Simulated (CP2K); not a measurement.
# AlBSiPH7S (SMILES [SiH3][B](P)[AlH][SH]): GFN1-xTB

Aim: the energy change on altering one bond length of AlBSiPH7S at GFN1-xTB, from 2 runs. 

The calculation is run with CP2K 2026.2.

3 further runs of the same task are left out: 1 that didn't finish, 2 set aside as unsound or not needed.

### 1 The structure to begin with

The species is AlBSiPH7S (12 atoms), meant as a singlet with charge 0. As SMILES, `[SiH3][B](P)[AlH][SH]`. The shape comes from a force field and isn't a relaxed structure. This is one conformer, not always the lowest.

Bond lengths: Si1–B2 1.873 Å, B2–P3 1.939 Å, B2–Al4 2.133 Å, Al4–S5 2.226 Å, Si1–H6 1.495 Å, Si1–H7 1.488 Å, Si1–H8 1.473 Å, P3–H9 1.460 Å, P3–H10 1.492 Å, Al4–H11 1.561 Å, S5–H12 1.389 Å. Some angles: Si1–B2–P3 119.6°, Si1–B2–Al4 118.9°, P3–B2–Al4 121.4°, B2–Al4–S5 118.2°, B2–Si1–H6 112.5°, B2–Si1–H7 111.2°, B2–Si1–H8 111.5°, B2–P3–H9 91.6°, B2–P3–H10 92.4°, B2–Al4–H11 118.0°.

### 2 Energy and gradient at GFN1-xTB

run.inp

```
&GLOBAL
    PROJECT_NAME run
    RUN_TYPE ENERGY_FORCE
    PRINT_LEVEL MEDIUM
&END

&FORCE_EVAL
    METHOD Quickstep
    &DFT
        CHARGE 0
        MULTIPLICITY 1
        &QS
            METHOD XTB
            EPS_DEFAULT 1.0E-10
            &XTB
                GFN_TYPE 1
                CHECK_ATOMIC_CHARGES F
            &END
        &END
        # no periodic images
        &POISSON
            PERIODIC NONE
            POISSON_SOLVER ANALYTIC
        &END
        # self-consistent field
        &SCF
            SCF_GUESS ATOMIC
            EPS_SCF 1.0E-06
            MAX_SCF 100
            ADDED_MOS 8
            &DIAGONALIZATION
                ALGORITHM STANDARD
            &END
            &MIXING
                METHOD BROYDEN_MIXING
                ALPHA 0.2
                NBUFFER 8
            &END
            &SMEAR ON
                METHOD FERMI_DIRAC
                ELECTRONIC_TEMPERATURE [K] 300
            &END
        &END
        &PRINT
            &MOMENTS
                PERIODIC F
                REFERENCE COM
                MAX_MOMENT 1
            &END
            &MO ON
                ENERGIES T
                OCCUPATION_NUMBERS T
                NDIGITS 6
                &EACH
                    QS_SCF 0
                &END
                ADD_LAST NUMERIC
            &END
            &HIRSHFELD OFF
            &END
        &END
    &END
    &SUBSYS
        &CELL
            ABC [angstrom] 13.4 13 10.9
            PERIODIC NONE
        &END
        &COORD
            Si     5.224000     7.935550     4.936750
            B      6.281300     6.413150     5.204250
            P      5.672000     4.695450     4.543650
            Al     8.162300     6.622750     6.187750
            S      8.750400     8.641650     6.916750
            H      5.925200     8.986650     4.137150
            H      4.844300     8.562150     6.231750
            H      3.993000     7.612950     4.195250
            H      6.986700     4.399150     3.983250
            H      6.002600     4.013350     5.829250
            H      9.007300     5.333850     6.437750
            H      9.407000     8.946750     5.731650
        &END
    &END
    # extra output
    &PRINT
        &FORCES ON
        &END
    &END
&END
```

The run is started by

```console
OMP_NUM_THREADS=1 cp2k.psmp -i run.inp > run.out 2>&1
```

Output (excerpt; [...] marks lines left out):

```text
CP2K| version string:                                       CP2K version 2026.2
[...]
 GLOBAL| Method name                                                        CP2K
[...]
 GLOBAL| Run type                                                   ENERGY_FORCE
[...]
                             - Atoms:                                         12
[...]
                             - Spherical basis functions:                     54
[...]
 Number of electrons:                                                         28
[...]
     1 NoMix/Diag. 0.20E+00    0.0     1.36553813       -14.5950469898 -1.46E+01
[...]
    98 Broy./Diag. 0.20E+00    0.0     0.00000037       -14.6351167513  1.70E-07
  *** SCF run converged in    98 steps ***
[...]
  Fermi energy:                                                -0.35944582444061
[...]
 TB_DIPOLE| Moment [Debye]          0.28208046      -0.91020342      -1.08729301
 TB_DIPOLE| Derivative [a.u.]       0.00000000       0.00000000       0.00000000
[...]
 ENERGY| Total FORCE_EVAL ( QS ) energy [hartree]            -14.635116707030297
 FORCES| Atomic forces [hartree/bohr]
 FORCES|   Atom     x               y               z               |f|
 FORCES|      1 -2.66719396E-02  3.73051730E-02 -8.62172443E-03   4.66626449E-02
 FORCES|      2  2.91597762E-02 -1.81392132E-02  1.04052832E-02   3.58830534E-02
 FORCES|      3  1.46232596E-02 -2.23309721E-02  1.02410682E-02   2.85900597E-02
 FORCES|      4 -4.59817536E-03  1.29089631E-02  1.38515857E-03   1.37732789E-02
 FORCES|      5  1.00982561E-02 -6.14716406E-03 -2.07701232E-02   2.38989627E-02
 FORCES|      6 -5.47687150E-03 -5.85000350E-03  6.02643363E-03   1.00267923E-02
 FORCES|      7  7.04114870E-04 -1.83272781E-03 -8.61250435E-03   8.83345347E-03
 FORCES|      8  9.45797420E-05  6.27505632E-03  2.35034274E-03   6.70144672E-03
 FORCES|      9 -1.28108700E-02 -4.13182274E-04  7.81200397E-03   1.50105468E-02
 FORCES|     10 -2.27253038E-03  8.42193197E-03 -2.10509025E-02   2.27867029E-02
 FORCES|     11  7.30883976E-03 -4.66950351E-03  2.38528702E-03   8.99516513E-03
 FORCES|     12 -1.01584395E-02 -5.52835794E-03  1.84496772E-02   2.17749219E-02
 FORCES| Sum     2.53269627E-16 -3.26128013E-16 -4.51028104E-17
[...]
```

It took 0.5 s on 1 thread of Arm Neoverse V1, shared host.

### 3 The distorted shape at the same level

gas.inp

```
&GLOBAL
  PROJECT_NAME gas
  RUN_TYPE ENERGY_FORCE
  PRINT_LEVEL MEDIUM
&END GLOBAL

&FORCE_EVAL
  METHOD Quickstep
  &DFT
    &QS
      METHOD XTB
      EPS_DEFAULT 1.0E-10
      &XTB
        GFN_TYPE 1
        CHECK_ATOMIC_CHARGES F
      &END XTB
    &END QS
    &POISSON
      PERIODIC NONE
      POISSON_SOLVER ANALYTIC
    &END POISSON
    # SCF settings
    &SCF
      SCF_GUESS ATOMIC
      EPS_SCF 1.0E-06
      MAX_SCF 100
      ADDED_MOS 8
      &DIAGONALIZATION
        ALGORITHM STANDARD
      &END DIAGONALIZATION
      &MIXING
        METHOD BROYDEN_MIXING
        ALPHA 0.2
        NBUFFER 8
      &END MIXING
      &SMEAR ON
        METHOD FERMI_DIRAC
        ELECTRONIC_TEMPERATURE [K] 300
      &END SMEAR
    &END SCF
    &PRINT
      &MOMENTS
        PERIODIC F
        REFERENCE COM
        MAX_MOMENT 1
      &END MOMENTS
      &MO ON
        ENERGIES T
        OCCUPATION_NUMBERS T
        NDIGITS 6
        &EACH
          QS_SCF 0
        &END EACH
        ADD_LAST NUMERIC
      &END MO
      &HIRSHFELD OFF
      &END HIRSHFELD
    &END PRINT
  &END DFT
  # structure
  &SUBSYS
    # box in angstrom
    &CELL
      ABC 14 13.9 10.9
      PERIODIC NONE
    &END CELL
    &COORD
      Si     5.206804     8.842279     4.779548
      B      6.898496     6.406421     5.207552
      P      6.289196     4.688721     4.546952
      Al     8.779496     6.616021     6.191052
      S      9.367596     8.634921     6.920052
      H      5.908004     9.893379     3.979949
      H      4.827104     9.468879     6.074549
      H      3.975804     8.519679     4.038049
      H      7.603896     4.392421     3.986552
      H      6.619796     4.006621     5.832552
      H      9.624496     5.327121     6.441052
      H     10.024196     8.940021     5.734952
    &END COORD
  &END SUBSYS
  &PRINT
    &FORCES ON
    &END FORCES
  &END PRINT
&END FORCE_EVAL
```

The run is started by

```console
OMP_NUM_THREADS=1 cp2k.psmp gas.inp > gas.out
```

Output (excerpt; [...] marks lines left out):

```text
CP2K| version string:                                       CP2K version 2026.2
[...]
 GLOBAL| Method name                                                        CP2K
[...]
 GLOBAL| Run type                                                   ENERGY_FORCE
[...]
                             - Atoms:                                         12
[...]
                             - Spherical basis functions:                     54
[...]
 Number of electrons:                                                         28
[...]
     1 NoMix/Diag. 0.20E+00    0.0     1.31391154       -14.5271741712 -1.45E+01
[...]
    58 Broy./Diag. 0.20E+00    0.0     0.00000049       -14.5647298876  1.12E-06
  *** SCF run converged in    58 steps ***
[...]
  Fermi energy:                                                -0.34226959285637
[...]
 TB_DIPOLE| Moment [Debye]          0.00069015      -0.82662407      -1.20721012
 TB_DIPOLE| Derivative [a.u.]       0.00000000       0.00000000       0.00000000
[...]
 ENERGY| Total FORCE_EVAL ( QS ) energy [hartree]            -14.564729640711276
 FORCES| Atomic forces [hartree/bohr]
 FORCES|   Atom     x               y               z               |f|
 FORCES|      1  2.40461085E-02 -2.67997163E-02  5.27585246E-03   3.63905860E-02
 FORCES|      2 -1.35182925E-02  3.81094384E-02 -9.47190093E-04   4.04471346E-02
 FORCES|      3  9.08620248E-03 -1.72673204E-02  8.23638713E-03   2.11791761E-02
 FORCES|      4 -9.51648388E-03  1.72658813E-02 -2.21035497E-04   1.97160589E-02
 FORCES|      5  9.28193077E-03 -6.17615075E-03 -2.13218277E-02   2.40607442E-02
 FORCES|      6 -4.28725902E-03 -6.94170789E-03  5.46679648E-03   9.82108762E-03
 FORCES|      7  1.32971581E-03 -3.38224986E-03 -7.48709732E-03   8.32252273E-03
 FORCES|      8  2.79614773E-03  1.12287226E-03  2.76606383E-03   4.09028035E-03
 FORCES|      9 -1.26455850E-02  2.26200572E-03  8.35385860E-03   1.53236563E-02
 FORCES|     10 -2.19586548E-03  1.09539333E-02 -2.04135274E-02   2.32706377E-02
 FORCES|     11  5.88651598E-03 -3.58240952E-03  1.77341152E-03   7.11545619E-03
 FORCES|     12 -1.02631354E-02 -5.56457622E-03  1.85183080E-02   2.18911897E-02
 FORCES| Sum     3.12250226E-17  7.02563008E-17 -2.35922393E-16
[...]
```

Run time: 0.44 s. Hardware: 1 thread of Arm Neoverse V1, shared host.

### 4 Summary of results

Level: GFN1-xTB.

| quantity | value |
| --- | --- |
| first shape: total energy | -14.63512 Eh |
| first shape: dipole moment (from atomic charges alone) | 1.45 D |
| first shape: HOMO energy | -10.29 eV |
| first shape: LUMO energy | -9.27 eV |
| first shape: HOMO–LUMO gap | 1.01 eV |
| first shape: dispersion energy | -14.69 kJ/mol |
| first shape: largest force on an atom | 2.399 eV/Å |
| distorted shape: total energy | -14.56473 Eh |
| distorted shape: dipole moment (from atomic charges alone) | 1.46 D |
| distorted shape: HOMO energy | -9.96 eV |
| distorted shape: LUMO energy | -8.67 eV |
| distorted shape: HOMO–LUMO gap | 1.28 eV |
| distorted shape: dispersion energy | -14.47 kJ/mol |
| distorted shape: largest force on an atom | 2.080 eV/Å |
| energy change with the Si1–B2 bond stretched from 1.873 to 2.996 Å | 1.915 eV |

One bond (distorted shape) is far stretched, which a spin-restricted single reference describes badly. With the Si1–B2 bond stretched from 1.873 to 2.996 Å the energy rises by 1.92 eV (44 kcal/mol). The first shape isn't relaxed at this level, so the change isn't measured from a minimum. A restricted reference can't describe the breaking bond well at this length. The largest force (first shape) is 2.40 eV/Å: the shape isn't a stationary point for this species at this level. The dipole (first shape) comes from point charges on the atoms alone, without atomic dipoles, so it is partial. The dipole (distorted shape) comes from point charges on the atoms alone, without atomic dipoles, so it is partial.
